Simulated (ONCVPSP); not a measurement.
# Sb: generating and testing an ONCV potential

Do these settings give a usable potential? It is generated, then checked for transferability, scattering, ghosts and hardness.

Program: ONCVPSP 4.0.1.1 (patched build). Reference atom: PBE, scalar-relativistic, spherical and spin-unpolarised. All values are calculated.

## 1. The design

The settings as typed:

* element: antimony (Sb, Z = 51)
* type: optimised norm-conserving Vanderbilt (ONCV)
* frozen core: [Kr]
* valence charge: 15
* reference configuration: 4d10 5s1.5 5p3.5
* partial waves: 5s: rc 2.00 bohr, ncon 5, nbas 10, qcut 3.1 1/bohr, 2 projectors, debl 3.5 Ha; 5p: rc 2.55 bohr, ncon 4, nbas 8, qcut 2.8 1/bohr, 2 projectors, debl 2.1 Ha; 4d: rc 0.95 bohr, ncon 4, nbas 7, qcut 12.1 1/bohr, 1 projector
* local potential: polynomial inside 0.65 bohr (lpopt 5, dvloc0 4 Ha)
* core correction: Teter function, fcfact 3.25, rcfact 1.1

The nodes and maxima of the atom's own shells, from an earlier all-electron run, set the scale for the radii.

All-electron outer shells of the reference configuration (PBE, scalar-relativistic, ld1.x):

| shell | level (eV) | outermost node (bohr) | outermost maximum (bohr) |
| --- | --- | --- | --- |
| 4s | -149.58 | 0.39 | 0.73 |
| 4p | -102.53 | 0.39 | 0.76 |
| 4d | -34.22 | 0.38 | 0.84 |
| 5s | -13.24 | 0.95 | 1.88 |
| 5p | -5.12 | 1.04 | 2.32 |

## 2. Generation

Contents of Sb.dat:

```
# ATOM AND REFERENCE CONFIGURATION
# atsym  z   nc   nv     iexc    psfile
  Sb 51.00    8    3        4      upf
#
#   n    l    f
    1    0    2.00
    2    0    2.00
    2    1    6.00
    3    0    2.00
    3    1    6.00
    3    2   10.00
    4    0    2.00
    4    1    6.00
    4    2   10.00
    5    0    1.50
    5    1    3.50
#
# PSEUDOPOTENTIAL AND OPTIMIZATION
# lmax
    2
#
#   l,   rc,      ep,       ncon, nbas, qcut
    0    2.00    0.00    5   10    3.10
    1    2.55    0.00    4    8    2.80
    2    0.95    0.00    4    7   12.10
#
# LOCAL POTENTIAL
# lloc, lpopt,  rc(5),   dvloc0
    4    5    0.65    4.00
#
# VANDERBILT-KLEINMAN-BYLANDER PROJECTORs
# l, nproj, debl
    0    2    3.50
    1    2    2.10
    2    1    2.20
#
# MODEL CORE CHARGE
# icmod, fcfact, rcfact
    3    3.25    1.10
#
# LOG DERIVATIVE ANALYSIS
# epsh1, epsh2, depsh
   -3.00    5.00    0.02
#
# OUTPUT GRID
# rlmax, drl
    6.00    0.01
#
# TEST CONFIGURATIONS
# ncnf
    4
# nvcnf
#   n    l    f
    3
    4    2   10.00
    5    0    2.00
    5    1    3.00
#
    3
    4    2   10.00
    5    0    2.00
    5    1    2.00
#
    3
    4    2   10.00
    5    0    2.00
    5    1    1.00
#
    3
    4    2   10.00
    5    0    2.00
    5    1    2.50
#
```

Command:

```console
$ oncvpsp.x < Sb.dat > Sb.out
```

Output in Sb.out (without the consistency checks and plot data):

```text
ONCVPSP  (Optimized Norm-Conservinng Vanderbilt PSeudopotential)
scalar-relativistic version 4.0.1.1, modified

#   n    l    f        energy (Ha)
    1    0    2.00    -1.1137453E+03
    2    0    2.00    -1.6950191E+02
    2    1    6.00    -1.5216901E+02
    3    0    2.00    -3.3253590E+01
    3    1    6.00    -2.7604036E+01
    3    2   10.00    -1.8985204E+01
    4    0    2.00    -5.4968786E+00
    4    1    6.00    -3.7677725E+00
    4    2   10.00    -1.2574281E+00
    5    0    1.50    -4.8643357E-01
    5    1    3.50    -1.8826308E-01

Reference configufation results
  iterations    25
  all-electron total energy (Ha)   -6.48130275D+03

Begin loop to  construct optimized pseudo wave functions
and semi-local pseudopoentials for all angular momenta

   Wellstate for l =  0  n =  7
     eigenvalue =   3.0136
     asymptotic potential =   3.5136
     half-point radius =  3.3484

Calculating optimized projector #   1

 for l=   0

    Fraction of norm inside rc  0.434010
    Optimizing pswf for qcut=   3.10 a_B^-1,  ecut=   4.79 Ha
    Residual kinetic energy error=  7.86D-03 Ha

    Energy error per electron        Cutoff
         Ha          eV             Ha
         0.01000     0.27211        4.56
         0.00100     0.02721       20.71
         0.00010     0.00272       65.55
         0.00001     0.00027       75.60

Calculating optimized projector #   2

 for l=   0

    Fraction of norm inside rc  0.121082
    Optimizing pswf for qcut=   3.10 a_B^-1,  ecut=   4.79 Ha
    Residual kinetic energy error=  2.41D-01 Ha

    Energy error per electron        Cutoff
         Ha          eV             Ha
         0.01000     0.27211       13.11
         0.00100     0.02721       41.43
         0.00010     0.00272       76.69
         0.00001     0.00027       87.87

   Wellstate for l =  1  n =  7
     eigenvalue =   1.9117
     asymptotic potential =   2.4117
     half-point radius =  4.4387

Calculating optimized projector #   1

 for l=   1

    Fraction of norm inside rc  0.443743
    Optimizing pswf for qcut=   2.80 a_B^-1,  ecut=   3.92 Ha
    Residual kinetic energy error=  1.22D-03 Ha

    Energy error per electron        Cutoff
         Ha          eV             Ha
         0.01000     0.27211        1.48
         0.00100     0.02721        4.25
         0.00010     0.00272       26.29
         0.00001     0.00027       32.16

Calculating optimized projector #   2

 for l=   1

    Fraction of norm inside rc  0.165674
    Optimizing pswf for qcut=   2.80 a_B^-1,  ecut=   3.92 Ha
    Residual kinetic energy error=  3.00D-02 Ha

    Energy error per electron        Cutoff
         Ha          eV             Ha
         0.01000     0.27211        5.48
         0.00100     0.02721       18.66
         0.00010     0.00272       37.18
         0.00001     0.00027       42.28

Calculating optimized projector #   1

 for l=   2

    Fraction of norm inside rc  0.481517
    Optimizing pswf for qcut=  12.12 a_B^-1,  ecut=  73.44 Ha
    Residual kinetic energy error=  7.29D-06 Ha

    Energy error per electron        Cutoff
         Ha          eV             Ha
         0.01000     0.27211       40.00
         0.00100     0.02721       51.37
         0.00010     0.00272       61.69
         0.00001     0.00027       71.72

Construct Vanderbilt / Kleinmman-Bylander projectors

B matrix Hermiticity error, ll=   0
   1   2   -2.8342E-04

  Orthonormal projector coefficients  2.0262E+01  2.2833E+00

B matrix Hermiticity error, ll=   1
   1   2   -1.1066E-04

  Orthonormal projector coefficients  1.0122E+01  9.1420E-01

Model core correction analysis
  based on d2Exc/dn_idn_j

d2excae - all-electron derivatives

   -2.377738D-02   -6.537697D-03   -3.029409D-03
   -6.537342D-03   -2.546497D-02   -2.029440D-02
   -3.029267D-03   -2.029386D-02   -2.180657D-02

d2excps - pseudofunction derivatives with no core correction

   -3.762127D-02   -7.833347D-03   -3.771518D-03
   -7.832868D-03   -2.651965D-02   -2.046749D-02
   -3.771422D-03   -2.046709D-02   -2.164440D-02

rms 2nd derivative error    4.682245E-03

rmatch, rhocmatch    0.8617   15.9168

Teter function model core charge with specified parameters

d2excps - pseudofunction derivatives with core correction

   -3.283817D-02   -7.766663D-03   -3.736530D-03
   -7.766191D-03   -2.651387D-02   -2.046508D-02
   -3.736435D-03   -2.046468D-02   -2.164333D-02

rms 2nd derivative error    3.114547E-03

Pseudoatom total energy  -80.881053

Diagnostic tests using Vanderbilt-Kleinman-Bylander pseudopotentials
  1 or more projectors used as specified by nproj input data

   l    rcore       rmatch      e in        delta e   norm test  slope test

   0   2.0029607   2.0637749  -0.4864336  -0.0000026   1.0000273   1.0000445
   0   2.0029607   2.0637749   3.0135664   0.0000483   0.9996578   0.9996578

   1   2.5597033   2.6374214  -0.1882631  -0.0000005   1.0000215   1.0000304
   1   2.5597033   2.6374214   1.9117369   0.0000216   1.0001834   1.0001834

   2   0.9539438   0.9829076  -1.2574281   0.0000161   1.0000090   1.0000477

 Testing for bound ghosts
   n   l    E NL Schr. Eq   E Basis Diag.   E Cutoff

       0                      -16.935539    111.17  WARNING - GHOST(-)
   1   0       -0.486436       -0.485055    111.17

       1                       -8.084422     46.01  WARNING - GHOST(-)
   2   1       -0.188264       -0.186547     46.01

   3   2       -1.257412       -1.246944    201.52

 Testing for highly-localized positive-energy ghosts
       l    <radius>/rc     E Basis Diag.   E Cutoff

       0        0.296694        2.607968    111.17  WARNING - GHOST(+)

Test configuration 0

   n   l     f        eae           eps        diff
   1   0  2.0000-1113.74532235
   2   0  2.0000 -169.50190822
   2   1  6.0000 -152.16900878
   3   0  2.0000  -33.25359001
   3   1  6.0000  -27.60403556
   3   2 10.0000  -18.98520446
   4   0  2.0000   -5.49687861
   4   1  6.0000   -3.76777252
   4   2 10.0000   -1.25742811   -1.25741197    1.61D-05
   5   0  1.5000   -0.48643357   -0.48643615   -2.58D-06
   5   1  3.5000   -0.18826308   -0.18826362   -5.35D-07

    Total energies and differences
      AE_ref= -6.48130275D+03  AE_tst= -6.48130275D+03  dif=  0.00D+00
      PS_ref= -8.08810527D+01  PS_tst= -8.08810527D+01  dif=  9.95D-14
      PSP excitation error= -9.95D-14

Test configuration 1

   n   l     f        eae           eps        diff
   1   0  2.0000-1113.71769235
   2   0  2.0000 -169.47480926
   2   1  6.0000 -152.14197159
   3   0  2.0000  -33.22614957
   3   1  6.0000  -27.57660970
   3   2 10.0000  -18.95781436
   4   0  2.0000   -5.46955942
   4   1  6.0000   -3.74060781
   4   2 10.0000   -1.23138386   -1.23208917   -7.05D-04
   5   0  2.0000   -0.47152657   -0.47182105   -2.94D-04
   5   1  3.0000   -0.17742736   -0.17742584    1.51D-06

    Total energies and differences
      AE_ref= -6.48130275D+03  AE_tst= -6.48145081D+03  dif= -1.48D-01
      PS_ref= -8.08810527D+01  PS_tst= -8.10292042D+01  dif= -1.48D-01
      PSP excitation error=  8.93D-05

Test configuration 2

   n   l     f        eae           eps        diff
   1   0  2.0000-1114.03413789
   2   0  2.0000 -169.78975401
   2   1  6.0000 -152.45709383
   3   0  2.0000  -33.54052377
   3   1  6.0000  -27.89099726
   3   2 10.0000  -19.27218047
   4   0  2.0000   -5.78291286
   4   1  6.0000   -4.05387737
   4   2 10.0000   -1.54373569   -1.54375752   -2.18D-05
   5   0  2.0000   -0.75847059   -0.75890312   -4.33D-04
   5   1  2.0000   -0.44074538   -0.44087759   -1.32D-04

    Total energies and differences
      AE_ref= -6.48130275D+03  AE_tst= -6.48114516D+03  dif=  1.58D-01
      PS_ref= -8.08810527D+01  PS_tst= -8.07234264D+01  dif=  1.58D-01
      PSP excitation error= -3.46D-05

Test configuration 3

   n   l     f        eae           eps        diff
   1   0  2.0000-1114.40503870
   2   0  2.0000 -170.15759820
   2   1  6.0000 -152.82527887
   3   0  2.0000  -33.90719696
   3   1  6.0000  -28.25769439
   3   2 10.0000  -19.63884373
   4   0  2.0000   -6.14729266
   4   1  6.0000   -4.41798677
   4   2 10.0000   -1.90576267   -1.90486471    8.98D-04
   5   0  2.0000   -1.08105357   -1.08178626   -7.33D-04
   5   1  1.0000   -0.73798249   -0.73849420   -5.12D-04

    Total energies and differences
      AE_ref= -6.48130275D+03  AE_tst= -6.48055833D+03  dif=  7.44D-01
      PS_ref= -8.08810527D+01  PS_tst= -8.01361514D+01  dif=  7.45D-01
      PSP excitation error= -4.80D-04

Test configuration 4

   n   l     f        eae           eps        diff
   1   0  2.0000-1113.86820987
   2   0  2.0000 -169.62475448
   2   1  6.0000 -152.29198662
   3   0  2.0000  -33.37587734
   3   1  6.0000  -27.72634291
   3   2 10.0000  -19.10753849
   4   0  2.0000   -5.61891773
   4   1  6.0000   -3.88994295
   4   2 10.0000   -1.38038849   -1.38079618   -4.08D-04
   5   0  2.0000   -0.60965414   -0.60999916   -3.45D-04
   5   1  2.5000   -0.30405809   -0.30409866   -4.06D-05

    Total energies and differences
      AE_ref= -6.48130275D+03  AE_tst= -6.48133094D+03  dif= -2.82D-02
      PS_ref= -8.08810527D+01  PS_tst= -8.09092897D+01  dif= -2.82D-02
      PSP excitation error=  5.19D-05
```

Wall time 5.2 s (1 thread of Neoverse-N1, shared host).

Partial waves on a coarse radial grid (AE all-electron, PS pseudo):

| r (bohr) | 4d AE | 4d PS |
| --- | --- | --- |
| 0.128 | -0.4463 | 0.0219 |
| 0.255 | -0.4819 | 0.1494 |
| 0.382 | 0.0281 | 0.3992 |
| 0.510 | 0.5583 | 0.6966 |
| 0.638 | 0.9019 | 0.9349 |
| 0.765 | 1.0529 | 1.0566 |
| 0.893 | 1.0695 | 1.0695 |
| 1.020 | 1.0076 | 1.0076 |
| 1.148 | 0.9073 | 0.9073 |
| 1.275 | 0.7950 | 0.7950 |
| 1.402 | 0.6837 | 0.6837 |
| 1.530 | 0.5799 | 0.5799 |
| 1.658 | 0.4875 | 0.4875 |
| 1.785 | 0.4078 | 0.4078 |
| 1.912 | 0.3396 | 0.3396 |
| 2.040 | 0.2814 | 0.2814 |
| 2.168 | 0.2326 | 0.2326 |
| 2.295 | 0.1921 | 0.1921 |
| 2.422 | 0.1584 | 0.1584 |
| 2.550 | 0.1302 | 0.1302 |
| 2.678 | 0.1069 | 0.1069 |
| 2.805 | 0.0878 | 0.0878 |
| 2.932 | 0.0721 | 0.0721 |
| 3.060 | 0.0590 | 0.0590 |
| 3.188 | 0.0483 | 0.0483 |
| 3.315 | 0.0396 | 0.0396 |

Densities times 4π (e/bohr³); a dash where the program caps the true core:

| r (bohr) | pseudo valence | true core | model core |
| --- | --- | --- | --- |
| 0.128 | 0.3139 | – | 48.82 |
| 0.382 | 11 | – | 30.7 |
| 0.638 | 21.64 | 36.3 | 11.49 |
| 0.893 | 14.65 | 13.85 | 2.273 |
| 1.148 | 6.698 | 3.735 | 0.1629 |
| 1.402 | 2.949 | 0.8561 | 0.0001484 |
| 1.658 | 1.479 | 0.1823 | 0.0007983 |
| 1.912 | 0.887 | 0.03854 | 1.798e-06 |
| 2.168 | 0.5936 | 0.008057 | 3.335e-05 |
| 2.422 | 0.409 | 0.001714 | 1.178e-06 |
| 2.678 | 0.2809 | 0.000363 | 2.824e-06 |
| 2.932 | 0.1931 | 7.835e-05 | 0 |
| 3.188 | 0.1318 | 1.681e-05 | 0 |

## 3. The configuration tests of the same run

The tests as a table, with energies relative to 4d10 5s1.5 5p3.5.

```tsv
valence configuration	charge	ΔE all-electron (eV)	error AE − PS (meV)
4d10 5s2 5p3	0	-4.029	+2.4
4d10 5s2 5p2	+1	4.288	-0.9
4d10 5s2 5p1	+2	20.257	-13
4d10 5s2 5p2.5	+0.5	-0.767	+1.4
```

## 4. Scattering by logarithmic derivatives

Taken from the files of the generation run. The phase is arctan(r·R′/R) of the radial function R, unwrapped, with energies in Ha. A pole is an energy at which the radial function vanishes at the test radius. The pseudo phase is shifted by a multiple of π to meet the all-electron one at the reference energy. Levels narrower than the energy grid can be missing from the poles. The last column is the largest difference on the grid between −0.5 and +0.5 Ha.

| channel | radius (bohr) | reference (Ha) | poles AE | poles PS | window around the reference with phases within 0.05 rad (Ha) | largest difference near zero (rad) |
| --- | --- | --- | --- | --- | --- | --- |
| s | 2.03 | -0.49 | 1.38 | 1.36, 2.62 | below 2.6 | 0.001 |
| p | 2.59 | -0.19 | 0.75 | 0.75, 4.14 | below 3.9 | 0.000 |
| d | 0.97 | -1.26 | 4.74 | 4.34 | the whole range | 0.002 |

Phases (rad) along the scan:

| E (Ha) | d AE | d PS | s AE | s PS |
| --- | --- | --- | --- | --- |
| -2.98 | -0.239 | -0.248 | 1.242 | 1.238 |
| -2.54 | -0.479 | -0.484 | 1.181 | 1.177 |
| -2.10 | -0.688 | -0.689 | 1.081 | 1.077 |
| -1.66 | -0.857 | -0.857 | 0.890 | 0.885 |
| -1.22 | -0.990 | -0.990 | 0.436 | 0.431 |
| -0.78 | -1.095 | -1.095 | -0.465 | -0.466 |
| -0.34 | -1.178 | -1.179 | -1.067 | -1.067 |
| 0.10 | -1.245 | -1.247 | -1.314 | -1.315 |
| 0.54 | -1.301 | -1.303 | -1.439 | -1.441 |
| 0.98 | -1.347 | -1.350 | -1.517 | -1.519 |
| 1.42 | -1.386 | -1.391 | -1.576 | -1.578 |
| 1.86 | -1.420 | -1.426 | -1.626 | -1.629 |
| 2.30 | -1.450 | -1.457 | -1.676 | -1.680 |
| 2.74 | -1.476 | -1.485 | -1.734 | -4.874 |
| 3.18 | -1.500 | -1.511 | -1.815 | -4.956 |
| 3.62 | -1.522 | -1.535 | -1.950 | -5.086 |
| 4.06 | -1.542 | -1.557 | -2.259 | -5.366 |
| 4.50 | -1.561 | -1.579 | -3.133 | -6.132 |
| 4.94 | -1.579 | -1.599 | -4.019 | -7.065 |

## 5. Plane-wave cutoff and ghosts

Read off the output, the cutoffs (Ha) at which the residual kinetic energy of the hardest occupied pseudo-wave falls to 1 and 0.1 mHa per electron: 51 Ha and 66 Ha.

The program's own ghost test: GHOST(-) flagged for s at -460.8 eV, p at -220.0 eV; GHOST(+) flagged for s at 71.0 eV.

Cutoff (Ha) at which the first wave of each channel reaches a given error (Ha per electron):

| error | s | p | d |
| --- | --- | --- | --- |
| 1.0e-02 | 4.6 | 1.5 | 40.0 |
| 3.2e-03 | 8.0 | 1.9 | 46.1 |
| 1.0e-03 | 20.7 | 4.2 | 51.4 |
| 3.2e-04 | 52.4 | 14.2 | 57.0 |
| 1.0e-04 | 65.5 | 26.3 | 61.7 |
| 3.2e-05 | 71.5 | 29.7 | 66.5 |
| 1.0e-05 | 75.6 | 32.2 | 71.7 |

## 6. Summary of results

| quantity | value |
| --- | --- |
| cutoffs for 1 and 0.1 mHa per electron, occupied waves | 51 Ha and 66 Ha |
| bound ghosts | s at -460.84 eV, p at -219.99 eV |
| GHOST(+) flags | s at 71 eV |
| largest test error (AE − PS) | -13 meV, for 4d10 5s2 5p1 |
| largest phase difference near zero energy, channels read | 0.002 rad |
| rms error of d²Exc/dn², without and with the model core | 4.68 and 3.11 mHa |

It has a bound ghost (s, p), a state that the atom doesn't have, and that rules the file out. By total energies transferability is good: the largest error is 13 meV on 20.3 eV, for 4d10 5s2 5p1. Atomic tests can pass in spite of a ghost, since they solve only for the levels asked. By its cutoff, 51 Ha for the looser tolerance, it is hard. At the looser tolerance the 4d wave is the slowest; 5s needs 21 Ha. Near zero energy the phases of the channels with partial waves agree within 0.002 rad. The program also flags highly localised states, GHOST(+) (s). These are tests on the free atom; a crystal test is still owed.
